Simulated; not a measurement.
# Sn2GeTe3: one candidate structure, part 2 of 2

Aim: relax Sn2GeTe3 from this start, ScCo3B2 type (P6/mmm, No. 191), and see where it ends.

DFT PBE, scalar-relativistic, plane waves, PAW. The steps go on from the part before.

## 4. Relaxing cell and atoms

input.yaml reads:

```yaml
crystal:
  lattice:
    - [7.7403241555, 0.0, 0.0]
    - [-3.8701620778, 6.7033173522, 0.0]
    - [0.0, 0.0, 4.1751348967]
  atoms:
    - { symbol: Sn, position: [0.3333333333, 0.6666666667, 0.0] }
    - { symbol: Sn, position: [0.6666666667, 0.3333333333, 0.0] }
    - { symbol: Ge, position: [0.0, 0.0, 0.0] }
    - { symbol: Te, position: [0.5, 0.0, 0.5] }
    - { symbol: Te, position: [0.5, 0.5, 0.5] }
    - { symbol: Te, position: [0.0, 0.5, 0.5] }
basis:
  ecutwfc: 420
kpoints:
  mp_grid: { grid: [6, 6, 10] }
hamiltonian:
  xc: pbe
scf:
  occupations: { method: gaussian, width: 0.1 }
output:
  forces: true
  stress: true
  eigenvalues: true
relax:
  adjacent_minimum: "off"
  f_tol: 0.01
  max_steps: 80
  cell: { stress_tol: 0.05 }
```

Run with:

```console
$ dft run input.yaml --threads 1 --pin off --max-ram 2560MiB --backend cpu --events-out ev --progress --plain --runs-dir out
```

Log:

```text
Warning: RAYON_NUM_THREADS=1 ignored (pool sized by the plan → 1); use --threads N
Engine: dft, aarch64-unknown-linux-gnu
Pseudopotentials: kind: paw
Pseudopotential: Sn, paw, valence charge 14, recommended cutoff 420 eV (normal), Sn.paw
Pseudopotential: Ge, paw, valence charge 14, recommended cutoff 420 eV (normal), Ge.paw
Pseudopotential: Te, paw, valence charge 16, recommended cutoff 420 eV (normal), Te.paw
Functional definition: PBE
  parameter kappa = 0.804
  parameter beta = 0.06672455060314922
  exchange = pbe_x(kappa = kappa, mu = beta*pi^2/3)
  correlation = pbe_c(beta = beta)
Crystal: 6 atoms, lattice volume = 216.630 Å³
Basis set: ecut = 420 eV, 4219 PW (Γ), exchange–correlation on 108×108×60 points (8 copies of the dense FFT grid, shifted against one another)
Bands: 54, of which v1, the nominal top of the filled ones, is band 45 counted from 1 (44 counted from 0)
Symmetry: 24 space group operations
Space group: P6/mmm (ITA 191), of the structure as read, at distance tolerance 6.0e-5 Å
k-points: 42 of 360
Non-local potential: Sn, projectors of the file, l = 0: 2, l = 1: 2, l = 2: 2, l = 3: 2
Non-local potential: Ge, projectors of the file, l = 0: 2, l = 1: 2, l = 2: 3, l = 3: 1
Non-local potential: Te, projectors of the file, l = 0: 2, l = 1: 2, l = 2: 2, l = 3: 2
PAW form: soft (Blöchl's): semilocal exchange-correlation on the pseudo side does not see the compensation charge
PAW one-centre angular grid: Sn, 590 points (default); XC on 64 Gauss nodes
PAW one-centre angular grid: Ge, 590 points (default); XC on 64 Gauss nodes
PAW one-centre angular grid: Te, 590 points (default); XC on 64 Gauss nodes
Initial density: superposition of atomic densities (neutral atoms: chi_scale 0, normalization atom), corrected by the library's trained network
Initial wavefunctions: pseudopotential atomic-orbital guess
Functional: x = pbe(κ = 0.804, μ = 0.2195149727645171), c = pbe(β = 0.06672455060314922)
SCF iter   1: F=—  HF=-37280.584899 eV  |F-HF|=—  |Δ(HF+E_count)|=         —  Δρ=5.79e-3  dr2=4.31e-1  ethr=1.77e-3  ⟨swp⟩=7.9  Hψ=9246  notcnv=0
preconditioner: auto → LDOS  [metal: Δε(μ)=0.006 eV  Ē_g=7.292 eV  σ=0.100 eV  W_gap=0.03  n_scr=44 (ndim 8)  ℏωp=13.8 eV  f_vac=0.012  D(μ)=6.50/eV (n_scr^D=44)  β→1.0]
SCF iter   2: F=—  HF=-37280.545208 eV  |F-HF|=—  |Δ(HF+E_count)|=   3.97e-2  Δρ=1.63e-3  dr2=3.09e-2  ethr=4.78e-4  ⟨swp⟩=1.0  Hψ=2646  notcnv=0  defer=7
SCF iter   3: F=—  HF=-37280.543274 eV  |F-HF|=—  |Δ(HF+E_count)|=   1.93e-3  Δρ=6.63e-4  dr2=1.32e-3  ethr=3.44e-5  ⟨swp⟩=1.6  Hψ=2405  notcnv=0  defer=7
SCF iter   4: F=—  HF=-37280.542940 eV  |F-HF|=—  |Δ(HF+E_count)|=   3.34e-4  Δρ=1.87e-4  dr2=1.53e-4  ethr=1.47e-6  ⟨swp⟩=2.1  Hψ=4116  notcnv=0  defer=7
SCF iter   5: F=—  HF=-37280.542981 eV  |F-HF|=—  |Δ(HF+E_count)|=   4.11e-5  Δρ=1.04e-4  dr2=4.05e-5  ethr=1.70e-7  ⟨swp⟩=2.0  Hψ=3452  notcnv=0  defer=7
SCF iter   6: F=—  HF=-37280.542951 eV  |F-HF|=—  |Δ(HF+E_count)|=   3.01e-5  Δρ=2.54e-5  dr2=9.69e-7  ethr=4.50e-8  ⟨swp⟩=2.0  Hψ=3423  notcnv=0  defer=7
SCF iter   7: F=—  HF=-37280.542951 eV  |F-HF|=—  |Δ(HF+E_count)|=   1.35e-7  Δρ=8.03e-6  dr2=2.31e-7  ethr=1.11e-10  ⟨swp⟩=11.4  Hψ=10970  notcnv=0
SCF iter   8: F=-37280.542951 eV  HF=-37280.542951 eV  |F-HF|=1.46e-10  |Δ(HF+E_count)|=   3.93e-8  Δρ=2.10e-6  dr2=1.59e-8  ethr=1.11e-10  ⟨swp⟩=5.0  Hψ=7723  notcnv=0
SCF 1 converged in 8 iterations: F = -37280.542951 eV  dr2 = 1.59e-8
relax step   1: F+E_penalty+E_count = -37280.54295072 eV  Δ(F+E_penalty+E_count) = +0.000e0 eV  max|allowed force component| = 2.082e-17 eV/Å  Δτ_max = 0.0000 Å  P = -0.039 GPa  Ω = 216.630 Å³  (8 SCF iters, dr2 threshold 1.00e-7 eV, accepted)
Crystal: 6 atoms, lattice volume = 216.313 Å³
Basis set: ecut = 420 eV, 4231 PW (Γ), exchange–correlation on 108×108×60 points (8 copies of the dense FFT grid, shifted against one another)
Initial density: handed on by an earlier stage of this run
Initial wavefunctions: those handed on with the density
iter 1 solved again at ethr=2.82e-5 eV; its pass at ethr=3.10e-3 eV (dr2=2.54e-2 eV) is discarded
SCF iter   1: F=—  HF=-37280.671559 eV  |F-HF|=—  |Δ(HF+E_count)|=         —  Δρ=2.36e-3  dr2=2.53e-2  ethr=2.82e-5  ⟨swp⟩=2.0  Hψ=11564  notcnv=0
preconditioner: auto → Kerker (q_TF=auto, 2.357 Å⁻¹)  [metal: Δε(μ)=0.019 eV  Ē_g=7.356 eV  σ=0.100 eV  W_gap=0.11  n_scr=44 (ndim 8)  ℏωp=13.8 eV  f_vac=0.007  D(μ)=5.30/eV (n_scr^D=32)]
SCF iter   2: F=—  HF=-37280.667555 eV  |F-HF|=—  |Δ(HF+E_count)|=   4.00e-3  Δρ=1.42e-3  dr2=1.06e-2  ethr=2.81e-5  ⟨swp⟩=1.0  Hψ=2268  notcnv=0
SCF iter   3: F=—  HF=-37280.665274 eV  |F-HF|=—  |Δ(HF+E_count)|=   2.28e-3  Δρ=3.25e-4  dr2=5.43e-4  ethr=1.18e-5  ⟨swp⟩=2.0  Hψ=2672  notcnv=0
SCF iter   4: F=—  HF=-37280.665244 eV  |F-HF|=—  |Δ(HF+E_count)|=   3.04e-5  Δρ=1.71e-4  dr2=1.80e-4  ethr=6.03e-7  ⟨swp⟩=2.0  Hψ=3425  notcnv=0
SCF iter   5: F=—  HF=-37280.665275 eV  |F-HF|=—  |Δ(HF+E_count)|=   3.18e-5  Δρ=9.06e-5  dr2=2.88e-5  ethr=2.00e-7  ⟨swp⟩=2.0  Hψ=3388  notcnv=0
SCF iter   6: F=—  HF=-37280.665271 eV  |F-HF|=—  |Δ(HF+E_count)|=   4.81e-6  Δρ=3.71e-5  dr2=6.23e-6  ethr=3.20e-8  ⟨swp⟩=2.0  Hψ=3518  notcnv=0
SCF iter   7: F=—  HF=-37280.665275 eV  |F-HF|=—  |Δ(HF+E_count)|=   4.22e-6  Δρ=1.55e-5  dr2=1.23e-6  ethr=6.93e-9  ⟨swp⟩=2.0  Hψ=3538  notcnv=0
SCF iter   8: F=-37280.665276 eV  HF=-37280.665276 eV  |F-HF|=7.28e-9  |Δ(HF+E_count)|=   7.88e-7  Δρ=5.86e-6  dr2=1.08e-7  ethr=6.67e-10  ⟨swp⟩=6.5  Hψ=8596  notcnv=0
SCF 2 converged in 8 iterations: F = -37280.665276 eV  dr2 = 1.08e-7
relax step   2: F+E_penalty+E_count = -37280.66527555 eV  Δ(F+E_penalty+E_count) = -1.223e-1 eV  max|allowed force component| = 3.315e-17 eV/Å  Δτ_max = 0.0000 Å  P = +0.287 GPa  Ω = 216.313 Å³  energy of the carried Pulay correction = +1.426e-4 eV  (8 SCF iters, dr2 threshold 6.00e-7 eV, accepted)
Crystal: 6 atoms, lattice volume = 219.223 Å³
Basis set: ecut = 420 eV, 4303 PW (Γ), exchange–correlation on 108×108×60 points (8 copies of the dense FFT grid, shifted against one another)
iter 1 solved again at ethr=1.34e-5 eV; its pass at ethr=3.10e-3 eV (dr2=1.21e-2 eV) is discarded
SCF iter   1: F=—  HF=-37280.679870 eV  |F-HF|=—  |Δ(HF+E_count)|=         —  Δρ=1.51e-3  dr2=1.14e-2  ethr=1.34e-5  ⟨swp⟩=2.1  Hψ=12139  notcnv=0
preconditioner: auto → LDOS  [metal: Δε(μ)=0.004 eV  Ē_g=7.346 eV  σ=0.100 eV  W_gap=0.02  n_scr=44 (ndim 8)  ℏωp=13.7 eV  f_vac=0.031  D(μ)=6.53/eV (n_scr^D=44)  β→1.0]
SCF iter   2: F=—  HF=-37280.677553 eV  |F-HF|=—  |Δ(HF+E_count)|=   2.32e-3  Δρ=5.27e-4  dr2=4.73e-4  ethr=1.26e-5  ⟨swp⟩=2.0  Hψ=2810  notcnv=0
SCF iter   3: F=—  HF=-37280.677632 eV  |F-HF|=—  |Δ(HF+E_count)|=   7.94e-5  Δρ=9.54e-5  dr2=3.75e-5  ethr=5.26e-7  ⟨swp⟩=2.0  Hψ=3470  notcnv=0
SCF iter   4: F=—  HF=-37280.677639 eV  |F-HF|=—  |Δ(HF+E_count)|=   7.21e-6  Δρ=4.84e-5  dr2=9.57e-6  ethr=4.17e-8  ⟨swp⟩=2.0  Hψ=3528  notcnv=0
SCF iter   5: F=-37280.677636 eV  HF=-37280.677636 eV  |F-HF|=1.21e-7  |Δ(HF+E_count)|=   3.22e-6  Δρ=1.12e-5  dr2=4.48e-7  ethr=6.67e-10  ⟨swp⟩=5.7  Hψ=10827  notcnv=0
SCF 3 converged in 5 iterations: F = -37280.677636 eV  dr2 = 4.48e-7
relax step   3: F+E_penalty+E_count = -37280.67763625 eV  Δ(F+E_penalty+E_count) = -1.236e-2 eV  max|allowed force component| = 2.930e-17 eV/Å  Δτ_max = 0.0000 Å  P = +0.339 GPa  Ω = 219.223 Å³  energy of the carried Pulay correction = -2.207e-4 eV  (5 SCF iters, dr2 threshold 6.00e-7 eV, accepted)
[... 9 lines left out ...]
relax step   4: F+E_penalty+E_count = -37280.68754276 eV  Δ(F+E_penalty+E_count) = -9.907e-3 eV  max|allowed force component| = 2.313e-17 eV/Å  Δτ_max = 0.0000 Å  P = -0.088 GPa  Ω = 220.951 Å³  energy of the carried Pulay correction = -5.098e-4 eV  (5 SCF iters, dr2 threshold 6.00e-7 eV, accepted)
[... 9 lines left out ...]
relax step   5: F+E_penalty+E_count = -37280.68806216 eV  Δ(F+E_penalty+E_count) = -5.194e-4 eV  max|allowed force component| = 7.710e-18 eV/Å  Δτ_max = 0.0000 Å  P = -0.025 GPa  Ω = 220.206 Å³  energy of the carried Pulay correction = -4.038e-4 eV  (5 SCF iters, dr2 threshold 3.93e-8 eV, accepted)
[... 8 lines left out ...]
relax step   6: F+E_penalty+E_count = -37280.68810612 eV  Δ(F+E_penalty+E_count) = -4.397e-5 eV  max|allowed force component| = 4.472e-17 eV/Å  Δτ_max = 0.0000 Å  P = +0.002 GPa  Ω = 220.065 Å³  energy of the carried Pulay correction = -3.813e-4 eV  (4 SCF iters, dr2 threshold 6.51e-9 eV, accepted)
Basis set: ecut = 420 eV, 4303 PW (Γ), exchange–correlation on 108×108×54 points (8 copies of the dense FFT grid, shifted against one another)
Initial wavefunctions: pseudopotential atomic-orbital guess (no wavefunctions were taken with the density)
iter 1 solved again at ethr=3.97e-7 eV; its pass at ethr=3.10e-3 eV (dr2=3.57e-4 eV) is discarded
SCF iter   1: F=—  HF=-37280.670990 eV  |F-HF|=—  |Δ(HF+E_count)|=         —  Δρ=5.30e-4  dr2=1.01e-4  ethr=3.97e-7  ⟨swp⟩=3.2  Hψ=14942  notcnv=0
preconditioner: auto → LDOS  [metal: Δε(μ)=0.011 eV  Ē_g=7.305 eV  σ=0.100 eV  W_gap=0.06  n_scr=44 (ndim 8)  ℏωp=13.7 eV  f_vac=0.026  D(μ)=5.48/eV (n_scr^D=32)  β→1.0]
SCF iter   2: F=—  HF=-37280.688674 eV  |F-HF|=—  |Δ(HF+E_count)|=   1.77e-2  Δρ=8.07e-5  dr2=5.78e-5  ethr=1.13e-7  ⟨swp⟩=2.0  Hψ=2906  notcnv=0
SCF iter   3: F=—  HF=-37280.688634 eV  |F-HF|=—  |Δ(HF+E_count)|=   4.07e-5  Δρ=4.75e-5  dr2=1.46e-5  ethr=6.43e-8  ⟨swp⟩=1.0  Hψ=2269  notcnv=0
SCF iter   4: F=—  HF=-37280.688696 eV  |F-HF|=—  |Δ(HF+E_count)|=   6.20e-5  Δρ=1.07e-5  dr2=5.75e-7  ethr=1.63e-8  ⟨swp⟩=1.4  Hψ=2290  notcnv=0
SCF iter   5: F=—  HF=-37280.688764 eV  |F-HF|=—  |Δ(HF+E_count)|=   6.84e-5  Δρ=3.04e-6  dr2=1.58e-8  ethr=6.39e-10  ⟨swp⟩=2.0  Hψ=3539  notcnv=0
SCF iter   6: F=—  HF=-37280.688764 eV  |F-HF|=—  |Δ(HF+E_count)|=   1.48e-8  Δρ=8.01e-7  dr2=2.39e-9  ethr=1.76e-11  ⟨swp⟩=2.0  Hψ=3531  notcnv=0
SCF iter   7: F=—  HF=-37280.688764 eV  |F-HF|=—  |Δ(HF+E_count)|=   5.67e-9  Δρ=4.28e-7  dr2=1.79e-9  ethr=2.65e-12  ⟨swp⟩=2.0  Hψ=3554  notcnv=0
SCF iter   8: F=—  HF=-37280.688764 eV  |F-HF|=—  |Δ(HF+E_count)|=  1.46e-10  Δρ=2.25e-7  dr2=4.77e-10  ethr=1.99e-12  ⟨swp⟩=1.0  Hψ=2268  notcnv=0
SCF iter   9: F=-37280.688764 eV  HF=-37280.688764 eV  |F-HF|=0.00e0  |Δ(HF+E_count)|=  1.46e-11  Δρ=1.02e-7  dr2=1.56e-11  ethr=1.00e-12  ⟨swp⟩=4.2  Hψ=8408  notcnv=0
SCF 7 converged in 9 iterations: F = -37280.688764 eV  dr2 = 1.56e-11
relax step   7: F+E_penalty+E_count = -37280.68876401 eV  Δ(F+E_penalty+E_count) = -6.579e-4 eV  max|allowed force component| = 5.860e-17 eV/Å  Δτ_max = 0.0000 Å  P = +0.001 GPa  Ω = 220.065 Å³  stress off target by 1.98e-3 GPa  SCF on the basis re-selected at this cell (its energy is not comparable with the rows above)  (9 SCF iters)
basis re-selected at this cell: Δ(F+E_penalty+E_count) = -6.579e-4 eV, ΔP = -0.001 GPa vs the last step (what re-selecting the basis moved, of the pressure what is left beyond the Pulay correction that the steps carried, after the strain that the cell walked since its last selection, with what the two solves' SCF thresholds leave and, on support functions, any second-order correction that the steps lacked; it is no measure of the basis error at this ecutwfc). The dense FFT grid was sized anew with the basis: this SCF ran on 54×54×27 points, the steps before it on 54×54×30, so part of this shift can come from that change (see relax.cell in the input reference). This SCF's stress stands 1.98e-3 GPa from its target on what of the cell is left free (relax.cell.stress_tol is 5.00e-2 GPa) and its largest allowed force component is 5.86e-17 eV/Å (relax.f_tol is 1.00e-2 eV/Å): within both
SCF converged after 9 iterations
Free energy (F): -37280.688764 eV
Harris-Foulkes:  -37280.688764 eV  (|F-HF|=0.00e0)
Internal energy: -37280.661357 eV  (E = F + TS)
E sigma→0 (E₀):  -37280.675060 eV
Entropy (-TS):   -0.027407 eV (-4.568 meV/atom)
Fermi energy:    6.589768 eV
--- Per-component energies (eV) ---
  E_band       = -1333.014248
  E_kinetic    = 1017.825028
  E_local      = -9699.968405  (includes V_loc(G=0)·N_el)
  E_nonlocal   = -583.153094
  E_hartree    = 5322.120198
  E_xc         = -1209.187999
  E_vxc        = -562.579066  (∫ρ·V_xc dr)
  E_paw        = -24271.756405  (= ΣΔE_a)
  E_vpaw       = -2149.379325  (= ΣTr[D̂ρ^β])
  E_aug_tail   = -0.000257  (compensation charges beyond the density's cutoff)
  E_ewald      = -7856.540424
  E_smearing   = -0.027407  (= −TS)
  E_closure    = 0.000000  (closes the sum)
  Σ components = -37280.688764   (vs F -37280.688764, Δ=0.00e0)
--- Forces (eV/Å), atoms counted from 1 ---
  atom   1  Sn     0.00000000    -0.00000000     0.00000000
  atom   2  Sn    -0.00000000     0.00000000     0.00000000
  atom   3  Ge    -0.00000000    -0.00000000     0.00000000
  atom   4  Te     0.00000000     0.00000000     0.00000000
  atom   5  Te    -0.00000000    -0.00000000     0.00000000
  atom   6  Te     0.00000000     0.00000000     0.00000000
  max |Σ_I F_I| component: 9.25e-18 eV/Å
--- Stress (GPa, compression-positive) ---
        0.001984       0.000000       0.000000
        0.000000       0.001984       0.000000
        0.000000       0.000000      -0.001175
  P = ⅓ Tr σ = 0.0009 GPa (0.009 kbar)
--- Band table (eV; the first three rows and the last of 42) ---
  k-point 0: bands = ["-29.9383", "-29.9369", "-29.9360", "-29.9360", "-29.9350", "-29.9350", "-29.8382", "-29.8382", "-29.8346", "-29.8086", "-29.8086", "-29.8082", "-29.7900", "-29.7891", "-29.7891", "-19.2429", "-19.2429", "-19.1455", "-19.1455", "-19.1161", "-14.9635", "-14.9635", "-14.9589", "-14.9589", "-14.9577", "-14.9568", "-14.9518", "-14.9518", "-14.9461", "-14.9461", "-5.6419", "-4.2091", "-4.2091", "-1.9343", "-1.4678", "2.3137", "2.7537", "2.7537", "4.6412", "5.1746", "5.1746", "6.1797", "6.4286", "6.4286", "7.4420", "7.4420", "8.0729", "8.0729", "8.0924", "8.2606", "8.6989", "10.0160", "11.3572", "11.6937"]
  k-point 1: bands = ["-29.9380", "-29.9370", "-29.9361", "-29.9361", "-29.9347", "-29.9347", "-29.8381", "-29.8381", "-29.8346", "-29.8087", "-29.8087", "-29.8083", "-29.7898", "-29.7890", "-29.7890", "-19.2429", "-19.2429", "-19.1456", "-19.1456", "-19.1157", "-14.9634", "-14.9634", "-14.9587", "-14.9587", "-14.9544", "-14.9534", "-14.9533", "-14.9533", "-14.9476", "-14.9476", "-5.5643", "-4.1511", "-4.1511", "-1.8334", "-1.4269", "1.8444", "2.8516", "2.8516", "4.8807", "5.2495", "5.2495", "5.6288", "5.6288", "6.2275", "6.3675", "7.4263", "7.4263", "8.2026", "8.7204", "8.7204", "10.0437", "10.4480", "11.1283", "11.1283"]
  k-point 2: bands = ["-29.9375", "-29.9371", "-29.9364", "-29.9364", "-29.9339", "-29.9339", "-29.8381", "-29.8381", "-29.8346", "-29.8090", "-29.8090", "-29.8086", "-29.7892", "-29.7885", "-29.7885", "-19.2428", "-19.2428", "-19.1459", "-19.1459", "-19.1146", "-14.9633", "-14.9633", "-14.9582", "-14.9582", "-14.9572", "-14.9572", "-14.9517", "-14.9517", "-14.9459", "-14.9444", "-5.3395", "-3.9897", "-3.9897", "-1.5314", "-1.3165", "0.8707", "3.1393", "3.1393", "4.4146", "4.4146", "4.6958", "5.3480", "5.4666", "5.4666", "6.3590", "7.2691", "7.3381", "7.3381", "9.5394", "9.5394", "9.8874", "9.8874", "10.7661", "11.5355"]
  k-point 41: bands = ["-29.9379", "-29.9379", "-29.9371", "-29.9334", "-29.9334", "-29.9318", "-29.8381", "-29.8363", "-29.8363", "-29.8097", "-29.8095", "-29.8095", "-29.7875", "-29.7875", "-29.7872", "-19.2428", "-19.2428", "-19.1467", "-19.1467", "-19.1116", "-14.9698", "-14.9664", "-14.9664", "-14.9630", "-14.9618", "-14.9585", "-14.9585", "-14.9551", "-14.9222", "-14.9222", "-4.0417", "-4.0417", "-3.4805", "-1.0014", "-0.7680", "-0.7680", "2.3652", "2.7661", "2.7661", "4.1854", "4.1854", "4.5534", "5.5412", "5.7882", "5.7882", "6.3690", "7.1166", "7.1166", "7.3007", "9.5256", "9.6617", "9.6617", "10.7359", "10.7359"]
--- Relaxed structure (6 steps of the walk, 6 accepted, 1 SCFs on fresh bases) ---
  F+E_penalty+E_count = -37280.68876401 eV   max|allowed force component| = 5.860e-17 eV/Å   (the final SCF, on the basis selected at the relaxed cell)
  cell:  # Å, volume = 220.0648 Å³
    - [8.027945229023233, 2.994008273636203e-11, 0.0]
    - [-4.013972614537545, 6.9524045085092325, 0.0]
    - [0.0, 0.0, 3.942858067214724]
  atoms:
    - { symbol: Sn, position: [0.33333333333333326, 0.6666666666666669, 0.0] }
    - { symbol: Sn, position: [0.6666666666666667, 0.33333333333333337, 0.0] }
    - { symbol: Ge, position: [2.0077332641964434e-36, -6.095360939077695e-35, 0.0] }
    - { symbol: Te, position: [0.5, 0.0, 0.5] }
    - { symbol: Te, position: [0.4999999999999999, 0.5000000000000001, 0.5] }
    - { symbol: Te, position: [-5.551115123125783e-17, 0.5, 0.5] }
```

Wall time 3.8 min (1 thread of Arm Neoverse V1, shared host); peak memory 0.69 GiB.

Step by step:

```
step  E - E(step 1) (eV/cell)  largest force component (eV/Å)  pressure (GPa)  volume (Å³)
   1                   0.0000                          0.0000           -0.04       216.63
   2                  -0.1223                          0.0000            0.29       216.31
   3                  -0.1347                          0.0000            0.34       219.22
   4                  -0.1446                          0.0000           -0.09       220.95
   5                  -0.1451                          0.0000           -0.03       220.21
   6                  -0.1452                          0.0000            0.00       220.06
   7                  -0.1458                          0.0000            0.00       220.06
```

Step 1 is the start. Step 7 repeats the geometry before it on a plane-wave basis chosen anew for that cell, so its energy need not be comparable with the rows above.

|  | before | after | change |
| --- | --- | --- | --- |
| a (Å) | 7.740 | 8.028 | +3.7 % |
| b (Å) | 7.740 | 8.028 | +3.7 % |
| c (Å) | 4.175 | 3.943 | -5.6 % |
| volume (Å³/atom) | 36.11 | 36.68 | +1.6 % |
| shortest distance (Å) | 3.058 | 3.043 | -0.5 % |
| space group (0.01 Å) | P6/mmm | P6/mmm | same |

Forces and stress were held to the start's 24 operations: a distortion of lower symmetry was not tested.

## 5. Results

What follows sums up all 2 parts. Changes of volume or cell count from the first structure of part 1.

Formation energies count from the elements, computed with the same settings in runs not shown here.

| quantity | value |
| --- | --- |
| cell | a = 8.028 Å, b = 8.028 Å, c = 3.943 Å, α = 90.00°, β = 90.00°, γ = 120.00° |
| space group | P6/mmm (No. 191) |
| volume | 36.68 Å³/atom |
| gap on the mesh | none (metal) |
| formation energy from the elements | +0.434 eV/atom |

In words: The space group stayed P6/mmm, and from the first guess the volume went from 30.82 to 36.68 Å³/atom. The formation energy of +0.43 eV/atom is positive, so the elements lie lower than this structure; another structure of the compound can lie lower. The runs treat Te without spin-orbit coupling.
